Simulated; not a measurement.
# Ga3Cu: properties of a relaxed candidate, part 3 of 3

The task, for Ga3Cu: get its elastic tensor and repeat the electronic structure at other levels of theory.

DFT PBE, scalar-relativistic, plane waves, PAW. Earlier steps stand in the parts before.

**5. The same geometry with PBEsol**

input.yaml reads:

```yaml
crystal:
  lattice:
    - [4.06490036, 0.0, 0.0]
    - [-2.03245018, 3.5203069756, 0.0]
    - [0.0, 0.0, 4.9178683539]
  atoms:
    - { symbol: Ga, position: [0.3333333333, 0.6666666667, 0.2033569605] }
    - { symbol: Ga, position: [0.6666666667, 0.3333333333, 0.7966430395] }
    - { symbol: Ga, position: [0.0, 0.0, 0.5] }
    - { symbol: Cu, position: [0.0, 0.0, 0.0] }
basis:
  ecutwfc: 420
kpoints:
  mp_grid: { grid: [12, 12, 10] }
  band_path:
    path:
      - [[0.0, 0.0, 0.0], [0.5, 0.0, 0.0], [0.33333333, 0.33333333, 0.0], [0.0, 0.0, 0.0], [0.0, 0.0, 0.5], [0.5, 0.0, 0.5], [0.33333333, 0.33333333, 0.5], [0.0, 0.0, 0.5]]
      - [[0.5, 0.0, 0.5], [0.5, 0.0, 0.0]]
      - [[0.33333333, 0.33333333, 0.5], [0.33333333, 0.33333333, 0.0]]
    npoints: 14
hamiltonian:
  xc: pbesol
scf:
  occupations: { method: gaussian, width: 0.1 }
  n_extra_bands: 10
output:
  forces: true
  stress: true
  eigenvalues: true
  populations: true
  dos: { projected: true, de: 0.02, nscf_kmesh: { grid: [15, 15, 12] } }
  bader: true
  write_density: true
  write_potential: true
  elf: true
  volumetric_format: npy
```

The run is started by

```console
dft run input.yaml --threads 1 --pin off --max-ram 2560MiB --backend cpu --events-out ev --progress --plain --runs-dir out
```

Standard output:

```text
Warning: RAYON_NUM_THREADS=1 ignored (pool sized by the plan → 1); use --threads N
scf.n_extra_bands = 10 over 29 filled bands (N_el = 58.0): the run solves 39 bands
Engine: dft, x86_64-unknown-linux-gnu
Pseudopotentials: kind: paw
Pseudopotential: Ga, paw, valence charge 13, recommended cutoff 420 eV (normal), Ga.paw
Pseudopotential: Cu, paw, valence charge 19, recommended cutoff 420 eV (normal), Cu.paw
Functional definition: PBEsol
  exchange = pbesol_x
  correlation = pbesol_c
Crystal: 4 atoms, lattice volume = 70.373 Å³
Basis set: ecut = 420 eV, 1385 PW (Γ), exchange–correlation on 60×60×72 points (8 copies of the dense FFT grid, shifted against one another)
Bands: 39, of which v1, the nominal top of the filled ones, is band 29 counted from 1 (28 counted from 0)
Symmetry: 12 space group operations
Space group: P-3m1 (ITA 164), of the structure as read, at distance tolerance 4.1e-5 Å
k-points: 162 of 1440
Non-local potential: Ga, projectors of the file, l = 0: 2, l = 1: 2, l = 2: 3, l = 3: 1
Non-local potential: Cu, projectors of the file, l = 0: 3, l = 1: 2, l = 2: 3, l = 3: 1
PAW form: soft (Blöchl's): semilocal exchange-correlation on the pseudo side does not see the compensation charge
PAW frozen core: Ga, regenerated for the run's functional, and the local potential with it (the file was generated under x = pbe(κ = 0.804, μ = 0.2195149727645171), c = pbe(β = 0.06672455060314922))
PAW frozen core: Cu, regenerated for the run's functional, and the local potential with it (the file was generated under x = pbe(κ = 0.804, μ = 0.2195149727645171), c = pbe(β = 0.06672455060314922))
PAW one-centre angular grid: Ga, 590 points (default); XC on 64 Gauss nodes
PAW one-centre angular grid: Cu, 590 points (default); XC on 64 Gauss nodes
Initial density: superposition of atomic densities (neutral atoms: chi_scale 0, normalization atom), corrected by the library's trained network
Initial wavefunctions: pseudopotential atomic-orbital guess
Functional: x = pbesol(κ = 0.804, μ = 0.12345679012345678), c = pbesol(β = 0.046)
SCF iter   1: F=—  HF=-17818.486406 eV  |F-HF|=—  |Δ(HF+E_count)|=         —  Δρ=8.18e-3  dr2=2.92e-2  ethr=1.77e-3  ⟨swp⟩=5.3  Hψ=22989  notcnv=0  defer=156
preconditioner: auto → LDOS  [metal: Δε(μ)=0.003 eV  Ē_g=16.512 eV  σ=0.100 eV  W_gap=0.02  n_scr=22 (ndim 8)  ℏωp=31.3 eV  f_vac=0.018  D(μ)=1.45/eV (n_scr^D=8)  β→1.0]
SCF iter   2: F=—  HF=-17818.509447 eV  |F-HF|=—  |Δ(HF+E_count)|=   2.30e-2  Δρ=1.70e-2  dr2=1.16e-1  ethr=5.03e-5  ⟨swp⟩=2.0  Hψ=13327  notcnv=0  defer=601
SCF iter   3: F=—  HF=-17818.481282 eV  |F-HF|=—  |Δ(HF+E_count)|=   2.82e-2  Δρ=2.56e-3  dr2=2.75e-3  ethr=5.03e-5  ⟨swp⟩=2.0  Hψ=11421  notcnv=0  defer=601
SCF iter   4: F=—  HF=-17818.480846 eV  |F-HF|=—  |Δ(HF+E_count)|=   4.37e-4  Δρ=5.11e-4  dr2=1.05e-4  ethr=4.74e-6  ⟨swp⟩=3.0  Hψ=12989  notcnv=0  defer=199
SCF iter   5: F=—  HF=-17818.480737 eV  |F-HF|=—  |Δ(HF+E_count)|=   1.09e-4  Δρ=5.54e-5  dr2=1.49e-6  ethr=1.81e-7  ⟨swp⟩=2.0  Hψ=9697  notcnv=0  defer=199
SCF iter   6: F=—  HF=-17818.480736 eV  |F-HF|=—  |Δ(HF+E_count)|=   4.02e-7  Δρ=2.14e-5  dr2=2.64e-7  ethr=2.57e-9  ⟨swp⟩=2.0  Hψ=9283  notcnv=0  defer=199
SCF iter   7: F=-17818.480736 eV  HF=-17818.480736 eV  |F-HF|=6.59e-9  |Δ(HF+E_count)|=   5.38e-8  Δρ=3.19e-6  dr2=7.30e-9  ethr=1.72e-10  ⟨swp⟩=11.6  Hψ=43154  notcnv=0
SCF 1 converged in 7 iterations: F = -17818.480736 eV  dr2 = 7.30e-9
NSCF: frozen V_eff on 129 k-points
NSCF: frozen V_eff on 284 k-points
SCF converged after 7 iterations
Free energy (F): -17818.480736 eV
Harris-Foulkes:  -17818.480736 eV  (|F-HF|=6.59e-9)
Internal energy: -17818.473559 eV  (E = F + TS)
E sigma→0 (E₀):  -17818.477148 eV
Entropy (-TS):   -0.007177 eV (-1.794 meV/atom)
Fermi energy:    10.226220 eV
--- Per-component energies (eV) ---
  E_band       = -581.923460
  E_kinetic    = 645.179073
  E_local      = -10820.549844  (includes V_loc(G=0)·N_el)
  E_nonlocal   = 1662.265039
  E_hartree    = 4945.930956
  E_xc         = -294.978145
  E_vxc        = -289.934092  (∫ρ·V_xc dr)
  E_paw        = -7467.510526  (= ΣΔE_a)
  E_vpaw       = -1670.741444  (= ΣTr[D̂ρ^β])
  E_aug_tail   = -0.000125  (compensation charges beyond the density's cutoff)
  E_ewald      = -6491.605124
  E_core_change = 2.795136  (= ΣΔE_core)
  E_smearing   = -0.007177  (= −TS)
  E_closure    = -0.000000  (closes the sum)
  Σ components = -17818.480736   (vs F -17818.480736, Δ=0.00e0)
--- Forces (eV/Å), atoms counted from 1 ---
  atom   1  Ga     0.00000000     0.00000000    -0.07687961
  atom   2  Ga     0.00000000    -0.00000000     0.07687961
  atom   3  Ga    -0.00000000     0.00000000     0.00000000
  atom   4  Cu     0.00000000    -0.00000000     0.00000000
  max |Σ_I F_I| component: 1.05e-30 eV/Å
--- Stress (GPa, compression-positive) ---
       -4.055803      -0.000000       0.000000
        0.000000      -4.055803       0.000000
       -0.000000       0.000000      -4.455197
  P = ⅓ Tr σ = -4.1889 GPa (-41.889 kbar)
--- Band table (eV; the first three rows and the last of 162) ---
  k-point 0: bands = ["-102.8813", "-60.4392", "-60.3791", "-60.3791", "-4.7963", "-4.7963", "-4.6849", "-4.6499", "-4.6499", "-4.5525", "-4.5401", "-4.5401", "-4.4441", "-4.4441", "-4.4251", "-4.4251", "-4.4182", "-4.3663", "-4.3663", "-0.4863", "4.7886", "5.3399", "6.2743", "6.2743", "6.7129", "6.7129", "7.9692", "11.1840", "11.1840", "12.9887", "13.0157", "13.0157", "13.5690", "17.0816", "17.0816", "17.1786", "18.7874", "18.7874", "18.8083"]
  k-point 1: bands = ["-102.8813", "-60.4392", "-60.3791", "-60.3791", "-4.7927", "-4.7927", "-4.6845", "-4.6536", "-4.6536", "-4.5479", "-4.5350", "-4.5350", "-4.4677", "-4.4677", "-4.4200", "-4.4185", "-4.4185", "-4.3542", "-4.3542", "-0.4242", "4.2029", "5.6749", "6.2720", "6.2720", "6.7059", "6.7059", "8.3037", "11.2592", "11.2592", "12.9756", "13.0377", "13.0377", "13.6354", "16.7779", "16.7779", "16.9457", "18.2373", "18.3075", "18.3075"]
  k-point 2: bands = ["-102.8813", "-60.4392", "-60.3791", "-60.3791", "-4.7824", "-4.7824", "-4.6835", "-4.6621", "-4.6621", "-4.5349", "-4.5251", "-4.5251", "-4.5014", "-4.5014", "-4.4259", "-4.4197", "-4.4197", "-4.3304", "-4.3304", "-0.2379", "3.3420", "5.9196", "6.2653", "6.2653", "6.6889", "6.6889", "9.1594", "11.4770", "11.4770", "12.9521", "13.0887", "13.0887", "13.8086", "16.1457", "16.1457", "16.3658", "17.5004", "17.5272", "17.5272"]
  k-point 161: bands = ["-102.8813", "-60.4392", "-60.3792", "-60.3792", "-4.6977", "-4.6977", "-4.6260", "-4.6007", "-4.6007", "-4.5754", "-4.5359", "-4.5100", "-4.5100", "-4.4854", "-4.4661", "-4.4661", "-4.4480", "-4.4233", "-4.4233", "4.1143", "4.1398", "4.1398", "5.2477", "5.9554", "5.9554", "6.5819", "7.0533", "7.0533", "7.9480", "7.9480", "16.5178", "16.5178", "17.2258", "17.4371", "17.7779", "17.7779", "19.1970", "19.4252", "20.0257"]
--- Löwdin populations: 4 sites ---
  site symbol       q [e]
     0     Ga     13.2109
     1     Ga     13.2109
     2     Ga     13.2228
     3     Cu     18.2203
  spilling = 0.002330 (of n_electrons = 58.000000)
--- Bader charges: 4 sites ---
  site symbol  charge [e]  shift [e]
     0     Ga      0.1588     0.0004
     1     Ga      0.1588     0.0004
     2     Ga      0.0428     0.0011
     3     Cu     -0.3605     0.0018
  estimated error of the sums over rays = 5.9e-4 e
```

Wall time 52 s (1 thread of Intel Xeon 6975P-C (Granite Rapids), shared host); peak memory 0.75 GiB.

Site by site:

| atom | Löwdin electrons | Bader charge (e) | Bader volume (Å³) |
| --- | --- | --- | --- |
| Ga1 | 13.21 | +0.16 | 18.5 |
| Ga2 | 13.21 | +0.16 | 18.5 |
| Ga3 | 13.22 | +0.04 | 18.5 |
| Cu4 | 18.22 | -0.36 | 14.9 |

From bands.tsv, the levels nearest the Fermi level at the path's corners, in eV from the Fermi level:

| point | band 26 | band 27 | band 28 | band 29 | band 30 | band 31 | band 32 | band 33 |
| --- | --- | --- | --- | --- | --- | --- | --- | --- |
| Γ | -3.51 | -2.26 | 0.96 | 0.96 | 2.76 | 2.79 | 2.79 | 3.34 |
| M | -3.41 | -1.96 | -1.69 | -1.11 | -0.82 | -0.03 | 3.27 | 5.12 |
| K | -3.42 | -3.42 | -1.42 | 0.29 | 0.29 | 0.82 | 1.45 | 1.45 |
| Γ | -3.51 | -2.26 | 0.96 | 0.96 | 2.76 | 2.79 | 2.79 | 3.34 |
| A | -3.57 | 1.61 | 2.35 | 2.35 | 2.54 | 2.54 | 2.68 | 4.13 |
| L | -3.44 | -3.38 | -2.82 | -0.07 | 0.77 | 1.29 | 1.94 | 6.34 |
| H | -3.64 | -3.17 | -3.17 | -2.28 | -2.28 | 6.29 | 6.29 | 7.00 |
| A | -3.57 | 1.61 | 2.35 | 2.35 | 2.54 | 2.54 | 2.68 | 4.13 |
| L | -3.44 | -3.38 | -2.82 | -0.07 | 0.77 | 1.29 | 1.94 | 6.34 |
| M | -3.41 | -1.96 | -1.69 | -1.11 | -0.82 | -0.03 | 3.27 | 5.12 |
| H | -3.64 | -3.17 | -3.17 | -2.28 | -2.28 | 6.29 | 6.29 | 7.00 |
| K | -3.42 | -3.42 | -1.42 | 0.29 | 0.29 | 0.82 | 1.45 | 1.45 |

States per cell in windows of 1 eV, from dos.tsv and pdos.tsv (zero at the Fermi level):

```
from  to  total  Ga 4s  Ga 4p  Cu 3d
  -8  -7   0.91   0.47   0.34   0.03
  -7  -6   1.28   0.71   0.41   0.12
  -6  -5   1.48   0.61   0.40   0.44
  -5  -4   3.09   0.25   0.64   2.14
  -4  -3   6.77   0.14   0.68   5.84
  -3  -2   1.73   0.25   0.75   0.66
  -2  -1   1.75   0.25   1.14   0.28
  -1   0   1.45   0.23   1.02   0.13
   0   1   1.52   0.32   1.01   0.09
   1   2   1.35   0.29   0.89   0.06
   2   3   1.45   0.30   0.96   0.05
   3   4   1.56   0.30   0.96   0.04
   4   5   1.78   0.28   1.01   0.02
   5   6   1.88   0.21   1.08   0.02
```

A further 40 or so states lie below the table's range.

Density in a lattice plane of the grid's cell (edges 4.06 and 4.92 Å, at 0.000 of the third edge), which holds Ga and Cu.

Ten even steps from '0' (0.09 e/Å³) to '9' (69.94 e/Å³):
```
53100000000000000013
11000000000000000001
00000000000000000000
00000000000000000000
00000000000000000000
00000000000000000000
00000000000000000000
00000000000000000000
32000000000000000002
64100000000000000014
32000000000000000002
00000000000000000000
00000000000000000000
00000000000000000000
00000000000000000000
00000000000000000000
00000000000000000000
11000000000000000001
53100000000000000013
96200000000000000026
```
Columns run along the first of these edges and rows up along the second, over one cell in 20 and 20 even steps from the bottom left corner. Atoms in the plane (fractional): Ga at (0.00, 0.50), Cu at (0.00, 0.00).

ELF in the same plane.

Values, 12 rows by 10 columns:
```
0.53 0.28 0.18 0.29 0.36 0.34 0.36 0.29 0.18 0.28
0.20 0.18 0.23 0.35 0.33 0.29 0.33 0.35 0.23 0.18
0.34 0.35 0.39 0.38 0.32 0.28 0.32 0.38 0.39 0.35
0.29 0.30 0.36 0.39 0.33 0.30 0.33 0.39 0.36 0.30
0.07 0.15 0.28 0.35 0.30 0.25 0.30 0.35 0.28 0.15
0.33 0.05 0.26 0.32 0.28 0.22 0.28 0.32 0.26 0.05
0.07 0.15 0.28 0.35 0.30 0.25 0.30 0.35 0.28 0.15
0.29 0.30 0.36 0.39 0.33 0.30 0.33 0.39 0.36 0.30
0.34 0.35 0.39 0.38 0.32 0.28 0.32 0.38 0.39 0.35
0.20 0.18 0.23 0.35 0.33 0.29 0.33 0.35 0.23 0.18
0.53 0.28 0.18 0.29 0.36 0.34 0.36 0.29 0.18 0.28
0.94 0.52 0.19 0.26 0.36 0.35 0.36 0.26 0.19 0.52
```
Columns run along the first of these edges and rows up along the second, over one cell in 10 and 12 even steps from the bottom left corner. Atoms in the plane (fractional): Ga at (0.00, 0.50), Cu at (0.00, 0.00).

Both are smooth fields of the valence electrons: close to the nuclei they are not physical.

Maxima of ELF outside the ion cores: 0.48 on the Ga–Ga line, 1.4 Å from Ga.

**6. The levels side by side**

| level | gap (eV) | pressure (GPa) | CPU time | against the first |
| --- | --- | --- | --- | --- |
| PBE | 0.00 | 0.0 | 51 s | × 1 |
| r2SCAN | 0.00 | -3.8 | 76 s | × 1.5 |
| PBEsol | 0.00 | -4.2 | 52 s | × 1 |

All at the geometry relaxed with the first.

**7. Summary of results**

This closing draws on all 3 parts.

```
                          quantity                          value
       C11, C12, C44 (relaxed-ion)                 82, 59, 30 GPa
       C33, C13, C66 (relaxed-ion)                134, 34, 12 GPa
      B, G, E (Hill) (relaxed-ion)                 61, 22, 59 GPa
       Poisson ratio (relaxed-ion)                           0.34
                 Debye temperature                          238 K
                      gap (r2SCAN)                   none (metal)
states at the Fermi level (r2SCAN)           1.18 per eV per cell
            Bader charges (r2SCAN)  Ga +0.03 to +0.15, Cu -0.34 e
                      gap (PBEsol)                   none (metal)
states at the Fermi level (PBEsol)           1.24 per eV per cell
            Bader charges (PBEsol)  Ga +0.04 to +0.16, Cu -0.36 e
```

In words: It is stable against strain: the least eigenvalue of C is 11 GPa. B/G = 2.76 lies over 1.75, which by Pugh's rule of thumb suggests ductile behaviour; Young's modulus ranges from about 35 to 118 GPa with direction. All levels find a metal. At this fixed cell PBEsol gives -4.2 GPa, so it would relax to a smaller volume.
